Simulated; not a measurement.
# CH3BOSi: molecular dynamics, part 2 of 2

Aim: follow the molecule's vibrations and see whether its bonds hold. The start is relaxed first. Runs: 120 steps of 2.5 fs under a Langevin thermostat at 1000 K; 120 steps of 2 fs under a Nosé-Hoover thermostat at 300 K. SMILES of the start: B[Si]1=CO1.

RKS r2SCAN/STO-3G. Earlier steps stand in the parts before.

## Step 7: Run 2

120 steps of 2 fs under a Nosé-Hoover thermostat at 300 K, from the relaxed start.

input.yaml reads:

```yaml
crystal:
  periodic: [false, false, false]
  atoms:
    - { symbol: B, position_ang: [-0.798422, 0.88735, -0.318043] }
    - { symbol: Si, position_ang: [-0.434497, -0.059215, 1.349923] }
    - { symbol: C, position_ang: [0.964761, -0.727923, 0.396195] }
    - { symbol: O, position_ang: [0.134537, -1.746358, 0.314718] }
    - { symbol: H, position_ang: [-1.261144, 0.367139, -1.262965] }
    - { symbol: H, position_ang: [-0.584417, 2.039029, -0.404315] }
    - { symbol: H, position_ang: [1.979183, -0.760013, -0.075513] }
basis:
  gaussian: { orbitals: STO-3G }
hamiltonian:
  xc: r2scan
md:
  timestep: 2.0
  n_steps: 120
  ensemble: nvt_nose_hoover
  temperature: 300.0
  initial_velocities: maxwell_boltzmann
  seed: 355079
  nose_hoover: { tau: 50.0, chain_length: 1 }
scf:
  lower_state_search: "off"
```

Command:

```sh
$ dft run input.yaml --threads 1 --pin off --max-ram 2048MiB --backend cpu --events-out ev --progress --plain --runs-dir out
```

Output (excerpt; [...] marks lines left out):

```text
Warning: RAYON_NUM_THREADS=1 ignored (pool sized by the plan → 1); use --threads N
[...]
Functional definition: r2SCAN
[...]
383 factors; integrals over basis functions are off by at most 1.2e-5 eV
[...]
mean field -11539.93598543 eV, -424.0848254151 hartree, gradient 4.9e-6 eV, S^2 0.000000; 0 other end points of the search recorded, 0 dependent functions left out
[...]
reference -11539.93599065 eV, -424.0848256068 hartree; 18, 18 occupied and 9, 9 virtual orbitals, 383 factors
md step     0: t =     0.00 fs  T =   300.0 K  F+E_penalty+E_count = -11539.93598543 eV  E_kin = 0.193890 eV  conserved = -11539.74209544 eV  (14 SCF iters)
[...]
md step    15: t =    30.00 fs  T =   183.4 K  F+E_penalty+E_count = -11539.83233983 eV  E_kin = 0.118531 eV  conserved = -11539.72995647 eV  (20 SCF iters)
[...]
md step    30: t =    60.00 fs  T =   131.3 K  F+E_penalty+E_count = -11539.72573277 eV  E_kin = 0.084889 eV  conserved = -11539.71526575 eV  (20 SCF iters)
[...]
md step    45: t =    90.00 fs  T =   214.7 K  F+E_penalty+E_count = -11539.65418451 eV  E_kin = 0.138740 eV  conserved = -11539.70197686 eV  (20 SCF iters)
[...]
md step    58: t =   116.00 fs  T =   352.5 K  F+E_penalty+E_count = -11539.58873876 eV  E_kin = 0.227844 eV  conserved = -11539.68191168 eV  (20 SCF iters)
md step    59: t =   118.00 fs  T =   600.8 K  F+E_penalty+E_count = -11539.77040060 eV  E_kin = 0.388298 eV  conserved = -11539.71790478 eV  (20 SCF iters)
```

## Step 8: The log goes on: dynamics from the start

The log, continued (excerpt; [...] marks lines left out):

```text
md step    60: t =   120.00 fs  T =   498.3 K  F+E_penalty+E_count = -11539.60406281 eV  E_kin = 0.322026 eV  conserved = -11539.63405006 eV  (20 SCF iters)
[...]
md step    75: t =   150.00 fs  T =   522.9 K  F+E_penalty+E_count = -11539.50225960 eV  E_kin = 0.337960 eV  conserved = -11539.65516867 eV  (20 SCF iters)
[...]
md step    90: t =   180.00 fs  T =   396.4 K  F+E_penalty+E_count = -11539.45961074 eV  E_kin = 0.256211 eV  conserved = -11539.66425582 eV  (20 SCF iters)
[...]
md step   105: t =   210.00 fs  T =   463.6 K  F+E_penalty+E_count = -11539.71024818 eV  E_kin = 0.299654 eV  conserved = -11539.71745554 eV  (19 SCF iters)
[...]
md step   119: t =   238.00 fs  T =   248.2 K  F+E_penalty+E_count = -11539.67538128 eV  E_kin = 0.160426 eV  conserved = -11539.67674676 eV  (20 SCF iters)
[...]
md step   120: t =   240.00 fs  T =   440.9 K  F+E_penalty+E_count = -11539.87198299 eV  E_kin = 0.284948 eV  conserved = -11539.73781178 eV  (20 SCF iters)
Total energy: -11539.87198810 eV, -424.0824735565 hartree
Atom 0 at    -0.745807     0.869699    -0.312189 Å, force     0.024125    -0.146913    -0.349866 eV/Å
Atom 1 at    -0.454616    -0.036870     1.384336 Å, force     0.229066    -0.452423    -0.347047 eV/Å
Atom 2 at     0.913847    -0.707296     0.338807 Å, force    -0.845559    -0.395238     0.117290 eV/Å
Atom 3 at     0.164541    -1.795886     0.307581 Å, force     0.205679     0.978627     0.241333 eV/Å
Atom 4 at    -1.048085     0.377182    -1.336839 Å, force    -0.143264    -0.138694     0.198120 eV/Å
Atom 5 at    -0.556042     2.021362    -0.399839 Å, force     0.108972     0.170624     0.199165 eV/Å
Atom 6 at     1.864501    -0.645353    -0.230622 Å, force     0.420981    -0.015982    -0.058994 eV/Å
Dipole moment:     0.176154     0.018542     0.151116 e Å
Checks for a lower state left out: stability, starts, cluster_reference, orbital_swaps, neighbouring_geometries, increment
```

It took 6.6 min on 1 thread of an x86-64 CPU, shared host; peak memory 0.09 GiB.

## Step 9: The trajectory

The trajectory, every 7 steps (energies from step 0):

```
time (fs)  T (K)  potential energy change (meV/atom)  conserved energy change (meV/atom)
      0.0    300                                 0.0                                0.00
     14.0    147                                16.5                                2.00
     28.0     70                                28.6                                5.41
     42.0    208                                16.1                                2.74
     56.0    274                                12.6                                0.62
     70.0    181                                29.9                                4.13
     84.0    200                                40.5                                8.90
     98.0    447                                24.5                                5.09
    112.0    357                                42.8                                4.38
    126.0    366                                61.5                               12.09
    140.0    467                                67.6                               17.40
    154.0    577                                51.8                                6.30
    168.0    540                                56.3                                7.61
    182.0    433                                69.1                               16.48
    196.0    458                                52.6                               13.01
    210.0    464                                32.2                                3.52
    224.0    275                                39.3                                4.92
    238.0    248                                37.2                                9.34
    240.0    441                                 9.1                                0.61
```

time (fs), T (K) and a bar:
```
      0.0        300 ############
     10.0        217 ######
     20.0        229 #######
     32.0        175 ###
     42.0        208 #####
     52.0        228 #######
     62.0        200 #####
     74.0        200 #####
     84.0        200 #####
     94.0        204 #####
    104.0        171 ###
    114.0        134 
    126.0        366 #################
    136.0        261 #########
    146.0        315 #############
    156.0        189 ####
    166.0        273 ##########
    178.0        507 ###########################
    188.0        438 ######################
    198.0        378 ##################
    208.0        449 #######################
    220.0        542 ##############################
    230.0        469 #########################
    240.0        441 #######################
```

## Step 10: Positions and forces

Extended XYZ, with forces in eV/Å:

```xyz
7
time_fs=30.0 T=183 dE=0.1036
B    -0.837    0.916   -0.324   -0.031    0.560    0.216
Si   -0.415   -0.069    1.330   -0.172    0.334   -0.037
C     1.009   -0.733    0.456   -1.589   -1.731   -0.205
O     0.106   -1.737    0.300    1.091    1.444    0.348
H    -1.386    0.298   -1.156    0.009    0.122   -0.248
H    -0.704    2.100   -0.496   -0.018   -0.898    0.162
H     2.018   -0.869    0.045    0.710    0.169   -0.237
7
time_fs=60.0 T=131 dE=0.2103
B    -0.871    0.916   -0.312    0.153    1.882    0.855
Si   -0.423   -0.020    1.327    0.019   -0.243   -0.203
C     0.970   -0.815    0.435    1.237    2.618    1.073
O     0.173   -1.778    0.295   -2.230   -2.624   -0.449
H    -1.338    0.522   -1.294   -0.109   -0.286   -0.414
H    -0.778    2.137   -0.200   -0.058   -1.370   -0.382
H     2.031   -0.882    0.173    0.989    0.022   -0.480
7
time_fs=90.0 T=215 dE=0.2818
B    -0.850    0.973   -0.299    0.294    2.342    0.953
Si   -0.432   -0.060    1.306    0.861   -0.338   -0.255
C     1.034   -0.758    0.441   -2.639   -1.936    0.025
O     0.135   -1.794    0.339    1.633    2.518    0.277
H    -1.406    0.492   -1.145   -0.798   -1.040   -1.525
H    -0.825    2.202   -0.424    0.348   -1.614    0.490
H     2.024   -0.847   -0.056    0.301    0.068    0.035
7
time_fs=120.0 T=498 dE=0.3319
B    -0.835    0.899   -0.329    2.684    3.384    3.108
Si   -0.423   -0.082    1.320   -0.295    0.509    0.139
C     0.994   -0.738    0.430    0.571    0.502   -0.230
O     0.119   -1.725    0.337    0.451   -0.677   -0.323
H    -1.458    0.553   -1.135   -2.072   -1.386   -2.939
H    -0.472    2.095   -0.386   -0.592   -1.891    0.055
H     2.036   -0.721   -0.028   -0.746   -0.441    0.192
7
time_fs=150.0 T=523 dE=0.4337
B    -0.787    0.841   -0.329    1.715    3.691    3.510
Si   -0.446   -0.018    1.388   -0.158   -0.203   -0.424
C     0.911   -0.747    0.365    2.152    1.814    0.208
O     0.167   -1.780    0.267   -0.831   -1.343   -0.143
H    -1.020    0.312   -1.250   -0.957   -1.204   -2.875
H    -0.546    2.095   -0.297   -0.640   -2.440   -0.472
H     2.011   -0.676   -0.009   -1.281   -0.313    0.197
7
time_fs=180.0 T=396 dE=0.4764
B    -0.725    0.838   -0.317    1.827    2.295    0.146
Si   -0.457   -0.062    1.393    0.345   -0.283   -0.079
C     0.939   -0.631    0.348   -1.186   -3.406   -0.943
O     0.122   -1.768    0.294    1.525    3.504    0.632
H    -1.112    0.164   -1.142   -0.796   -0.398   -1.279
H    -0.309    2.000   -0.635   -1.034   -2.245    0.793
H     1.902   -0.713   -0.271   -0.681    0.533    0.731
7
time_fs=210.0 T=464 dE=0.2257
B    -0.728    0.797   -0.324    0.905    2.147   -0.301
Si   -0.436   -0.091    1.367   -1.206    0.868    1.157
C     0.895   -0.662    0.341    2.756    1.805   -0.864
O     0.124   -1.683    0.344   -1.522   -3.222   -0.259
H    -1.181    0.436   -1.333   -0.232   -0.470   -0.077
H    -0.269    1.932   -0.414   -0.653   -1.179    0.270
H     1.863   -0.669   -0.225   -0.049    0.051    0.074
7
time_fs=240.0 T=441 dE=0.0640
B    -0.746    0.870   -0.312    0.024   -0.147   -0.350
Si   -0.455   -0.037    1.384    0.229   -0.452   -0.347
C     0.914   -0.707    0.339   -0.846   -0.395    0.117
O     0.165   -1.796    0.308    0.206    0.979    0.241
H    -1.048    0.377   -1.337   -0.143   -0.139    0.198
H    -0.556    2.021   -0.400    0.109    0.171    0.199
H     1.865   -0.645   -0.231    0.421   -0.016   -0.059
```

On run 2: Against a set 300 K the second half averages 447 K with a spread of 172 K. The conserved energy strays from its start by at most 21.17 meV/atom, 68 % of the mean kinetic energy, which is poor: the step of 2 fs is too long for the fastest motion. No bond forms or breaks.

## Step 11: Results

The summary covers parts 1 to 2.

| quantity | value |
| --- | --- |
| relaxation of the start | 20 moves, 2.337 eV lower |
| run 1: length | 120 steps of 2.5 fs |
| run 1: temperature, first and last step | 857 and 19138 K |
| run 1: temperature, second half | mean 11231 K, from 598 to 23004 K |
| run 1: potential energy, second half | +1183 meV/atom from this run's first step |
| run 1: bonds formed or broken | 5 |
| run 2: length | 120 steps of 2 fs |
| run 2: temperature, first and last step | 300 and 441 K |
| run 2: temperature, second half | mean 447 K, from 132 to 875 K |
| run 2: potential energy, second half | +50 meV/atom from this run's first step |
| run 2: largest change of the conserved energy | 21.17 meV/atom |
| run 2: bonds formed or broken | 0 |

**Reading.** Mean temperatures of the second halves: none that means anything (unstable run), 447 K. Bonds changed in run 1 (an artefact of the unstable or too long step). Averages from a run of 240 fs with 7 atoms are rough. The nuclei move classically, without zero-point motion, which matters most for hydrogen. The basis is very small, so the numbers are rough.
